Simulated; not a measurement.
# CaHf3: from a guess to a relaxed structure, part 2 of 3

The task: take a trial cell of CaHf3 to zero force and stress, then test the end with a random kick.

DFT PBE, scalar-relativistic, plane waves, PAW.

### 4 Relaxation on the finer mesh

The end of the coarse run is made exact in the group found at a tolerance of 0.06 Å and reduced to its primitive cell.

Contents of input.yaml:

```yaml
crystal:
  lattice:
    - [0.0, 3.6433227557, 3.6433227557]
    - [3.6433227557, 0.0, 3.6433227557]
    - [3.6433227557, 3.6433227557, 0.0]
  atoms:
    - { symbol: Ca, position: [0.5, 0.5, 0.5] }
    - { symbol: Hf, position: [0.25, 0.25, 0.25] }
    - { symbol: Hf, position: [0.75, 0.75, 0.75] }
    - { symbol: Hf, position: [0.0, 0.0, 0.0] }
basis:
  ecutwfc: 420
kpoints:
  mp_grid: { grid: [12, 12, 12] }
hamiltonian:
  xc: pbe
scf:
  occupations: { method: gaussian, width: 0.1 }
output:
  forces: true
  stress: true
  eigenvalues: true
relax:
  adjacent_minimum: "off"
  f_tol: 0.01
  max_steps: 80
  cell: { stress_tol: 0.05 }
```

Launch:

```bash
dft run input.yaml --threads 1 --pin off --max-ram 2560MiB --backend cpu --events-out ev --progress --plain --runs-dir out
```

Output:

```text
Warning: RAYON_NUM_THREADS=1 ignored (pool sized by the plan → 1); use --threads N
Engine: dft, x86_64-unknown-linux-gnu
Pseudopotentials: kind: paw
Pseudopotential: Ca, paw, valence charge 10, recommended cutoff 420 eV (normal), Ca.paw
Pseudopotential: Hf, paw, valence charge 26, recommended cutoff 420 eV (normal), Hf.paw
Functional definition: PBE
  parameter kappa = 0.804
  parameter beta = 0.06672455060314922
  exchange = pbe_x(kappa = kappa, mu = beta*pi^2/3)
  correlation = pbe_c(beta = beta)
Crystal: 4 atoms, lattice volume = 96.721 Å³
Basis set: ecut = 420 eV, 1917 PW (Γ), exchange–correlation on 72×72×72 points (8 copies of the dense FFT grid, shifted against one another)
Bands: 53, of which v1, the nominal top of the filled ones, is band 44 counted from 1 (43 counted from 0)
Symmetry: 48 space group operations
Space group: Fm-3m (ITA 225), of the structure as read, at distance tolerance 4.6e-5 Å
k-points: 72 of 1728
Non-local potential: Ca, projectors of the file, l = 0: 3, l = 1: 2, l = 2: 2
Non-local potential: Hf, projectors of the file, l = 0: 3, l = 1: 2, l = 2: 2, l = 3: 3
PAW form: soft (Blöchl's): semilocal exchange-correlation on the pseudo side does not see the compensation charge
PAW one-centre angular grid: Ca, 110 points (default); XC on 64 Gauss nodes
PAW one-centre angular grid: Hf, 590 points (default); XC on 64 Gauss nodes
Initial density: superposition of atomic densities (neutral atoms: chi_scale 0, normalization atom), corrected by the library's trained network
Initial wavefunctions: pseudopotential atomic-orbital guess
Functional: x = pbe(κ = 0.804, μ = 0.2195149727645171), c = pbe(β = 0.06672455060314922)
SCF iter   1: F=—  HF=-48978.866209 eV  |F-HF|=—  |Δ(HF+E_count)|=         —  Δρ=3.87e-3  dr2=1.71e-2  ethr=1.77e-3  ⟨swp⟩=7.4  Hψ=13749  notcnv=0
preconditioner: auto → Kerker (q_TF=auto, 2.686 Å⁻¹)  [metal: Δε(μ)=0.006 eV  Ē_g=16.994 eV  σ=0.100 eV  W_gap=0.03  n_scr=26 (ndim 8)  ℏωp=33.8 eV  f_vac=0.000  D(μ)=9.30/eV (n_scr^D=112)]
SCF iter   2: F=—  HF=-48978.864598 eV  |F-HF|=—  |Δ(HF+E_count)|=   1.61e-3  Δρ=2.46e-3  dr2=8.00e-3  ethr=1.94e-5  ⟨swp⟩=1.2  Hψ=4406  notcnv=0
SCF iter   3: F=—  HF=-48978.862800 eV  |F-HF|=—  |Δ(HF+E_count)|=   1.80e-3  Δρ=5.23e-4  dr2=4.68e-4  ethr=9.09e-6  ⟨swp⟩=2.2  Hψ=6544  notcnv=0
SCF iter   4: F=—  HF=-48978.862735 eV  |F-HF|=—  |Δ(HF+E_count)|=   6.48e-5  Δρ=2.56e-4  dr2=1.51e-4  ethr=5.32e-7  ⟨swp⟩=2.2  Hψ=4870  notcnv=0
SCF iter   5: F=—  HF=-48978.862728 eV  |F-HF|=—  |Δ(HF+E_count)|=   6.57e-6  Δρ=1.16e-4  dr2=3.13e-5  ethr=1.72e-7  ⟨swp⟩=2.0  Hψ=5681  notcnv=0
SCF iter   6: F=—  HF=-48978.862722 eV  |F-HF|=—  |Δ(HF+E_count)|=   5.91e-6  Δρ=5.36e-5  dr2=8.66e-6  ethr=3.55e-8  ⟨swp⟩=2.0  Hψ=6850  notcnv=0
SCF iter   7: F=—  HF=-48978.862721 eV  |F-HF|=—  |Δ(HF+E_count)|=   1.57e-6  Δρ=1.52e-5  dr2=5.59e-7  ethr=9.84e-9  ⟨swp⟩=2.0  Hψ=4193  notcnv=0
SCF iter   8: F=-48978.862721 eV  HF=-48978.862721 eV  |F-HF|=1.27e-7  |Δ(HF+E_count)|=   1.10e-7  Δρ=6.45e-6  dr2=7.47e-8  ethr=1.14e-10  ⟨swp⟩=9.0  Hψ=17235  notcnv=0
SCF 1 converged in 8 iterations: F = -48978.862721 eV  dr2 = 7.47e-8
relax step   1: F+E_penalty+E_count = -48978.86272068 eV  Δ(F+E_penalty+E_count) = +0.000e0 eV  max|allowed force component| = 2.313e-18 eV/Å  Δτ_max = 0.0000 Å  P = +0.581 GPa  Ω = 96.721 Å³  (8 SCF iters, dr2 threshold 1.00e-7 eV, accepted)
Crystal: 4 atoms, lattice volume = 98.098 Å³
Initial density: handed on by an earlier stage of this run
Initial wavefunctions: those handed on with the density
iter 1 solved again at ethr=3.36e-7 eV; its pass at ethr=3.10e-3 eV (dr2=2.96e-4 eV) is discarded
SCF iter   1: F=—  HF=-48978.863266 eV  |F-HF|=—  |Δ(HF+E_count)|=         —  Δρ=3.97e-4  dr2=1.38e-4  ethr=3.36e-7  ⟨swp⟩=2.3  Hψ=16709  notcnv=0
preconditioner: auto → Kerker (q_TF=auto, 2.679 Å⁻¹)  [metal: Δε(μ)=0.015 eV  Ē_g=16.986 eV  σ=0.100 eV  W_gap=0.08  n_scr=26 (ndim 8)  ℏωp=33.5 eV  f_vac=0.000  D(μ)=9.66/eV (n_scr^D=136)]
SCF iter   2: F=—  HF=-48978.863248 eV  |F-HF|=—  |Δ(HF+E_count)|=   1.71e-5  Δρ=1.97e-4  dr2=4.89e-5  ethr=1.57e-7  ⟨swp⟩=2.0  Hψ=6906  notcnv=0
SCF iter   3: F=—  HF=-48978.863243 eV  |F-HF|=—  |Δ(HF+E_count)|=   5.32e-6  Δρ=9.92e-5  dr2=1.26e-5  ethr=5.56e-8  ⟨swp⟩=2.0  Hψ=5728  notcnv=0
SCF iter   4: F=—  HF=-48978.863242 eV  |F-HF|=—  |Δ(HF+E_count)|=   1.48e-6  Δρ=3.89e-5  dr2=1.36e-6  ethr=1.43e-8  ⟨swp⟩=2.0  Hψ=7021  notcnv=0
iter 5 did not close the SCF: its close was put off for the readings that it lacked (scf_convergence_deferred on its scf_iter line)
SCF iter   5: F=-48978.863241 eV  HF=-48978.863241 eV  |F-HF|=4.34e-8  |Δ(HF+E_count)|=   5.12e-7  Δρ=6.96e-6  dr2=4.81e-8  ethr=1.55e-9  ⟨swp⟩=2.0  Hψ=6873  notcnv=0
SCF iter   6: F=-48978.863241 eV  HF=-48978.863241 eV  |F-HF|=1.42e-9  |Δ(HF+E_count)|=   4.79e-9  Δρ=1.83e-6  dr2=2.10e-9  ethr=5.47e-11  ⟨swp⟩=2.1  Hψ=12783  notcnv=0
SCF 2 converged in 6 iterations: F = -48978.863241 eV  dr2 = 2.10e-9
relax step   2: F+E_penalty+E_count = -48978.86324118 eV  Δ(F+E_penalty+E_count) = -5.205e-4 eV  max|allowed force component| = 3.585e-17 eV/Å  Δτ_max = 0.0000 Å  P = -0.400 GPa  Ω = 98.098 Å³  energy of the carried Pulay correction = -2.133e-4 eV  (6 SCF iters, dr2 threshold 4.00e-7 eV, accepted)
Crystal: 4 atoms, lattice volume = 97.532 Å³
iter 1 solved again at ethr=5.45e-8 eV; its pass at ethr=3.10e-3 eV (dr2=4.80e-5 eV) is discarded
SCF iter   1: F=—  HF=-48978.864037 eV  |F-HF|=—  |Δ(HF+E_count)|=         —  Δρ=1.59e-4  dr2=2.19e-5  ethr=5.45e-8  ⟨swp⟩=2.4  Hψ=16450  notcnv=0
preconditioner: auto → Kerker (q_TF=auto, 2.682 Å⁻¹)  [metal: Δε(μ)=0.016 eV  Ē_g=16.974 eV  σ=0.100 eV  W_gap=0.09  n_scr=26 (ndim 8)  ℏωp=33.6 eV  f_vac=0.000  D(μ)=9.54/eV (n_scr^D=112)]
SCF iter   2: F=—  HF=-48978.864046 eV  |F-HF|=—  |Δ(HF+E_count)|=   9.40e-6  Δρ=7.90e-5  dr2=7.82e-6  ethr=2.49e-8  ⟨swp⟩=2.0  Hψ=6909  notcnv=0
SCF iter   3: F=—  HF=-48978.864045 eV  |F-HF|=—  |Δ(HF+E_count)|=   8.15e-7  Δρ=3.93e-5  dr2=1.97e-6  ethr=8.89e-9  ⟨swp⟩=2.0  Hψ=5729  notcnv=0
iter 4 did not close the SCF: its close was put off for the readings that it lacked (scf_convergence_deferred on its scf_iter line)
SCF iter   4: F=-48978.864045 eV  HF=-48978.864045 eV  |F-HF|=1.54e-7  |Δ(HF+E_count)|=   2.46e-7  Δρ=1.56e-5  dr2=2.18e-7  ethr=2.24e-9  ⟨swp⟩=2.0  Hψ=7022  notcnv=0
iter 5 did not close the SCF: its close was put off for the readings that it lacked (scf_convergence_deferred on its scf_iter line)
SCF iter   5: F=-48978.864045 eV  HF=-48978.864045 eV  |F-HF|=8.30e-9  |Δ(HF+E_count)|=   8.25e-8  Δρ=2.82e-6  dr2=7.88e-9  ethr=2.48e-10  ⟨swp⟩=2.0  Hψ=6874  notcnv=0
SCF iter   6: F=-48978.864045 eV  HF=-48978.864045 eV  |F-HF|=4.00e-10  |Δ(HF+E_count)|=  4.15e-10  Δρ=8.42e-7  dr2=4.54e-10  ethr=8.96e-12  ⟨swp⟩=1.5  Hψ=11316  notcnv=0
SCF 3 converged in 6 iterations: F = -48978.864045 eV  dr2 = 4.54e-10
relax step   3: F+E_penalty+E_count = -48978.86404513 eV  Δ(F+E_penalty+E_count) = -8.039e-4 eV  max|allowed force component| = 4.742e-17 eV/Å  Δτ_max = 0.0000 Å  P = -0.004 GPa  Ω = 97.532 Å³  energy of the carried Pulay correction = -1.259e-4 eV  (6 SCF iters, dr2 threshold 4.00e-7 eV, accepted)
Initial wavefunctions: pseudopotential atomic-orbital guess (no wavefunctions were taken with the density)
iter 1 solved again at ethr=5.78e-7 eV; its pass at ethr=3.10e-3 eV (dr2=5.08e-4 eV) is discarded
SCF iter   1: F=—  HF=-48978.864157 eV  |F-HF|=—  |Δ(HF+E_count)|=         —  Δρ=1.08e-5  dr2=1.48e-8  ethr=5.78e-7  ⟨swp⟩=2.6  Hψ=21403  notcnv=0
eigensolver tolerance schedule: the retry pair's looser diagonalisation over-reported the residual by 34448.92 of it (diagonalisation noise at an unbounded share of the residual, at the tolerance the schedule requests for it); recorded, not acted on — ethr = c·dr2/N_el stays at c = 1.0e-1
preconditioner: auto → Kerker (q_TF=auto, 2.682 Å⁻¹)  [metal: Δε(μ)=0.015 eV  Ē_g=16.977 eV  σ=0.100 eV  W_gap=0.09  n_scr=26 (ndim 8)  ℏωp=33.6 eV  f_vac=0.000  D(μ)=9.54/eV (n_scr^D=112)]
SCF iter   2: F=—  HF=-48978.864173 eV  |F-HF|=—  |Δ(HF+E_count)|=   1.66e-5  Δρ=5.99e-6  dr2=1.08e-8  ethr=1.68e-11  ⟨swp⟩=3.3  Hψ=10390  notcnv=0
SCF iter   3: F=—  HF=-48978.864173 eV  |F-HF|=—  |Δ(HF+E_count)|=   8.77e-9  Δρ=3.31e-6  dr2=2.78e-9  ethr=1.22e-11  ⟨swp⟩=2.0  Hψ=5856  notcnv=0
SCF iter   4: F=—  HF=-48978.864173 eV  |F-HF|=—  |Δ(HF+E_count)|=   3.67e-9  Δρ=1.28e-6  dr2=4.16e-10  ethr=3.16e-12  ⟨swp⟩=2.0  Hψ=5859  notcnv=0
SCF iter   5: F=—  HF=-48978.864173 eV  |F-HF|=—  |Δ(HF+E_count)|=  5.38e-10  Δρ=3.10e-7  dr2=2.83e-11  ethr=1.00e-12  ⟨swp⟩=2.0  Hψ=4848  notcnv=0
SCF iter   6: F=-48978.864173 eV  HF=-48978.864173 eV  |F-HF|=2.18e-11  |Δ(HF+E_count)|=  1.46e-11  Δρ=9.06e-8  dr2=2.09e-12  ethr=1.00e-12  ⟨swp⟩=4.9  Hψ=14422  notcnv=0
SCF 4 converged in 6 iterations: F = -48978.864173 eV  dr2 = 2.09e-12
relax step   4: F+E_penalty+E_count = -48978.86417340 eV  Δ(F+E_penalty+E_count) = -1.283e-4 eV  max|allowed force component| = 3.585e-17 eV/Å  Δτ_max = 0.0000 Å  P = -0.004 GPa  Ω = 97.532 Å³  stress off target by 3.86e-3 GPa  SCF on the basis re-selected at this cell (its energy is not comparable with the rows above)  (6 SCF iters)
basis re-selected at this cell: Δ(F+E_penalty+E_count) = -1.283e-4 eV, ΔP = -0.000 GPa vs the last step (what re-selecting the basis moved, of the pressure what is left beyond the Pulay correction that the steps carried, after the strain that the cell walked since its last selection, with what the two solves' SCF thresholds leave and, on support functions, any second-order correction that the steps lacked; it is no measure of the basis error at this ecutwfc). This SCF's stress stands 3.86e-3 GPa from its target on what of the cell is left free (relax.cell.stress_tol is 5.00e-2 GPa) and its largest allowed force component is 3.59e-17 eV/Å (relax.f_tol is 1.00e-2 eV/Å): within both
SCF converged after 6 iterations
Free energy (F): -48978.864173 eV
Harris-Foulkes:  -48978.864173 eV  (|F-HF|=2.18e-11)
Internal energy: -48978.816457 eV  (E = F + TS)
E sigma→0 (E₀):  -48978.840315 eV
Entropy (-TS):   -0.047716 eV (-11.929 meV/atom)
Fermi energy:    15.708553 eV
--- Per-component energies (eV) ---
  E_band       = -262.929471
  E_kinetic    = 1550.866421
  E_local      = -17822.096905  (includes V_loc(G=0)·N_el)
  E_nonlocal   = -3669.845525
  E_hartree    = 8220.563948
  E_xc         = -1036.118141
  E_vxc        = -967.905046  (∫ρ·V_xc dr)
  E_paw        = -21640.116026  (= ΣΔE_a)
  E_vpaw       = 4204.923618  (= ΣTr[D̂ρ^β])
  E_aug_tail   = -0.000010  (compensation charges beyond the density's cutoff)
  E_ewald      = -14582.070218
  E_smearing   = -0.047716  (= −TS)
  E_closure    = 0.000000  (closes the sum)
  Σ components = -48978.864173   (vs F -48978.864173, Δ=0.00e0)
--- Forces (eV/Å), atoms counted from 1 ---
  atom   1  Ca     0.00000000    -0.00000000    -0.00000000
  atom   2  Hf     0.00000000    -0.00000000    -0.00000000
  atom   3  Hf    -0.00000000     0.00000000     0.00000000
  atom   4  Hf     0.00000000    -0.00000000    -0.00000000
  max |Σ_I F_I| component: 1.85e-17 eV/Å
--- Stress (GPa, compression-positive) ---
       -0.003861      -0.000000       0.000000
       -0.000000      -0.003861      -0.000000
        0.000000       0.000000      -0.003861
  P = ⅓ Tr σ = -0.0039 GPa (-0.039 kbar)
--- Band table (eV; the first three rows and the last of 72) ---
  k-point 0: bands = ["-46.2701", "-46.2603", "-45.8042", "-24.3253", "-14.9544", "-14.9544", "-14.9544", "-14.9247", "-14.9247", "-14.9247", "-14.4215", "-14.4215", "-14.4215", "-5.4441", "-5.4441", "-5.4441", "3.7334", "3.7383", "3.7450", "3.7450", "3.7450", "3.7538", "3.7538", "3.7538", "3.7547", "3.7547", "3.7547", "3.7607", "3.7607", "3.7607", "4.2020", "4.2020", "4.2020", "4.2035", "4.2053", "4.2053", "4.2053", "9.4195", "13.7727", "13.7727", "15.1587", "15.1587", "15.1587", "15.5449", "15.5449", "15.5449", "17.7389", "17.7389", "17.7389", "19.8493", "19.8493", "20.2855", "20.2855"]
  k-point 1: bands = ["-46.2699", "-46.2605", "-45.8043", "-24.3253", "-14.9641", "-14.9568", "-14.9568", "-14.9234", "-14.9234", "-14.9136", "-14.4230", "-14.4204", "-14.4204", "-5.4447", "-5.4440", "-5.4440", "3.7336", "3.7382", "3.7451", "3.7451", "3.7451", "3.7539", "3.7539", "3.7539", "3.7545", "3.7545", "3.7546", "3.7605", "3.7606", "3.7606", "4.2020", "4.2020", "4.2020", "4.2034", "4.2052", "4.2052", "4.2053", "9.5043", "13.8216", "13.8216", "15.0505", "15.1683", "15.1683", "15.4149", "15.5464", "15.5464", "17.6860", "17.6860", "17.7900", "19.8046", "19.8046", "20.2762", "20.2762"]
  k-point 2: bands = ["-46.2693", "-46.2609", "-45.8045", "-24.3255", "-14.9764", "-14.9625", "-14.9625", "-14.9209", "-14.9209", "-14.8980", "-14.4268", "-14.4172", "-14.4172", "-5.4465", "-5.4437", "-5.4437", "3.7342", "3.7381", "3.7454", "3.7454", "3.7456", "3.7539", "3.7539", "3.7541", "3.7541", "3.7542", "3.7542", "3.7598", "3.7602", "3.7602", "4.2018", "4.2020", "4.2020", "4.2034", "4.2048", "4.2048", "4.2053", "9.7532", "13.9635", "13.9635", "14.8236", "15.0232", "15.2025", "15.2025", "15.5440", "15.5440", "17.5197", "17.5197", "17.9605", "19.7141", "19.7141", "19.7989", "20.2413"]
  k-point 71: bands = ["-46.2643", "-46.2643", "-45.8060", "-24.3263", "-15.0455", "-14.9725", "-14.9636", "-14.9636", "-14.8593", "-14.8590", "-14.4256", "-14.4256", "-14.3900", "-5.4477", "-5.4477", "-5.4394", "3.7377", "3.7377", "3.7439", "3.7441", "3.7477", "3.7477", "3.7495", "3.7498", "3.7530", "3.7532", "3.7583", "3.7583", "3.7646", "3.7650", "4.2014", "4.2017", "4.2017", "4.2028", "4.2032", "4.2032", "4.2042", "12.7860", "12.7894", "12.7894", "13.7333", "15.6138", "15.6138", "15.8925", "15.9827", "16.2074", "16.4110", "16.4110", "17.0355", "18.9109", "18.9109", "18.9704", "18.9704"]
--- Relaxed structure (3 steps of the walk, 3 accepted, 1 SCFs on fresh bases) ---
  F+E_penalty+E_count = -48978.86417340 eV   max|allowed force component| = 3.585e-17 eV/Å   (the final SCF, on the basis selected at the relaxed cell)
  cell:  # Å, volume = 97.5318 Å³
    - [2.5476860164477946e-34, 3.653468991242362, 3.653468991242362]
    - [3.653468991242362, -1.2738430082239024e-35, 3.653468991242362]
    - [3.653468991242362, 3.653468991242362, -2.2929174148030154e-34]
  atoms:
    - { symbol: Ca, position: [0.5, 0.5, 0.5] }
    - { symbol: Hf, position: [0.25, 0.25, 0.25] }
    - { symbol: Hf, position: [0.7500000000000001, 0.7500000000000001, 0.7500000000000001] }
    - { symbol: Hf, position: [1.8584264735105747e-36, 1.1701203722103606e-36, -8.397334435862593e-36] }
```

It took 24 s on 1 thread of AMD EPYC 9R45 (Zen 5), shared host; peak memory 0.61 GiB.

Step by step:

```csv
step,energy from step 1 (eV/cell),largest force component (eV/Å),pressure (GPa),volume (Å³)
1,0.0000,0.0000,0.58,96.72
2,-0.0005,0.0000,-0.40,98.10
3,-0.0013,0.0000,0.00,97.53
4,-0.0015,0.0000,0.00,97.53
```

Step 1 is the start. Step 4 repeats the geometry before it on a plane-wave basis chosen anew for that cell, so its energy need not be comparable with the rows above.

Lengths and angles in the start's conventional setting:

|  | before | after | change |
| --- | --- | --- | --- |
| a (Å) | 7.287 | 7.307 | +0.3 % |
| b (Å) | 7.287 | 7.307 | +0.3 % |
| c (Å) | 7.287 | 7.307 | +0.3 % |
| volume (Å³/atom) | 24.18 | 24.38 | +0.8 % |
| shortest distance (Å) | 3.155 | 3.164 | +0.3 % |
| space group (0.01 Å) | Fm-3m | Fm-3m | same |

Forces and stress were held to the start's 48 operations: a distortion of lower symmetry was not tested.

### 5 Changed: occupations.width 0.15, accuracy high, ecutwfc left out

input.yaml, as its differences from that of step 4:

```diff
@@ -10,4 +10,2 @@
     - { symbol: Hf, position: [0.0, 0.0, 0.0] }
-basis:
-  ecutwfc: 420
 kpoints:
@@ -17,7 +15,7 @@
 scf:
-  occupations: { method: gaussian, width: 0.1 }
+  occupations: { method: gaussian, width: 0.15 }
 output:
   forces: true
+  eigenvalues: true
   stress: true
-  eigenvalues: true
 relax:
@@ -27 +25,2 @@
   cell: { stress_tol: 0.05 }
+accuracy: high
```

Launch:

```bash
dft run input.yaml --threads 1 --pin off --max-ram 2560MiB --backend cpu --events-out ev --progress --plain --runs-dir out
```

Output, cut to the lines that bear on the results:

```text
Warning: RAYON_NUM_THREADS=1 ignored (pool sized by the plan → 1); use --threads N
[...]
[... 4 set-up lines as earlier in the session ...]
[...]
Crystal: 4 atoms, lattice volume = 96.721 Å³
[...]
  cell:  # Å, volume = 97.6699 Å³
    - [3.5030682726157174e-34, 3.655192404420025, 3.655192404420025]
    - [3.655192404420025, 2.8024546180925743e-34, 3.655192404420025]
    - [3.655192404420025, 3.655192404420025, -3.885221175082887e-34]
  atoms:
    - { symbol: Ca, position: [0.5, 0.5, 0.5] }
    - { symbol: Hf, position: [0.25, 0.25, 0.25] }
    - { symbol: Hf, position: [0.75, 0.75, 0.75] }
    - { symbol: Hf, position: [-1.1374258323986011e-35, 8.552203308655141e-36, 1.6846291829322701e-35] }
```

Run time: 24 s. Hardware: 1 thread of AMD EPYC 9R45 (Zen 5), shared host; peak memory 0.65 GiB.

| run | ending | energy change | pressure (GPa) | gap (eV) | force (eV/Å) | cycles | time |
| --- | --- | --- | --- | --- | --- | --- | --- |
| step 4 | converged | 0 | 0.0 | 0.00 | 0.00 | - | 24 s |
| variant | converged | -0.1 meV/atom (σ→0) | 0.0 | 0.00 | 0.00 | - | 24 s |

Changing the smearing and accuracy level moves the energy by -0.1 meV/atom (σ→0 values), and the final volume goes from 97.53 to 97.67 Å³.

### 6 Kick test: the unmoved cell on a coarse mesh

Contents of input.yaml:

```yaml
crystal:
  lattice:
    - [0.0, -3.6534689912, -3.6534689912]
    - [-3.6534689912, 0.0, -3.6534689912]
    - [3.6534689912, 3.6534689912, -7.3069379825]
  atoms:
    - { symbol: Ca, position: [0.25, 0.25, 0.25] }
    - { symbol: Ca, position: [0.75, 0.75, 0.75] }
    - { symbol: Hf, position: [0.625, 0.625, 0.125] }
    - { symbol: Hf, position: [0.125, 0.125, 0.625] }
    - { symbol: Hf, position: [0.875, 0.875, 0.375] }
    - { symbol: Hf, position: [0.375, 0.375, 0.875] }
    - { symbol: Hf, position: [0.5, 0.5, 0.5] }
    - { symbol: Hf, position: [1.0, 1.0, 1.0] }
basis:
  ecutwfc: 420
kpoints:
  mp_grid: { grid: [6, 6, 6] }
hamiltonian:
  xc: pbe
scf:
  occupations: { method: gaussian, width: 0.2 }
  lower_state_search: "off"
output:
  forces: true
  stress: true
  eigenvalues: true
```

Launch:

```bash
dft run input.yaml --threads 1 --pin off --max-ram 2560MiB --backend cpu --events-out ev --progress --plain --runs-dir out
```

Output, cut to the lines that bear on the results:

```text
[...]
SCF converged after 9 iterations
Free energy (F): -97957.865945 eV
[...]
E sigma→0 (E₀):  -97957.677722 eV
Entropy (-TS):   -0.376446 eV (-47.056 meV/atom)
Fermi energy:    15.712967 eV
[...]
--- Forces (eV/Å), atoms counted from 1 ---
  atom   1  Ca     0.00000000     0.00000000     0.00000000
  atom   2  Ca     0.00000000     0.00000000     0.00000000
  atom   3  Hf     0.00147574     0.00147574    -0.00147574
[...]
  atom   5  Hf    -0.00147574    -0.00147574     0.00147574
  atom   6  Hf    -0.00147574    -0.00147574     0.00147574
  atom   7  Hf    -0.00000000    -0.00000000     0.00000000
  atom   8  Hf     0.00000000     0.00000000     0.00000000
[...]
--- Stress (GPa, compression-positive) ---
        0.235830       0.029663      -0.029663
        0.029663       0.235830      -0.029663
       -0.029663      -0.029663       0.235830
  P = ⅓ Tr σ = 0.2358 GPa (2.358 kbar)
--- Band table (eV; the first three rows and the last of 32) ---
[...]
```

Run time: 12 s. Hardware: 1 thread of AMD EPYC 9R45 (Zen 5), shared host; peak memory 0.8 GiB.

The cell holds 8 atoms, 2 times the relaxed one.

(Part 2 of 3 ends here.)
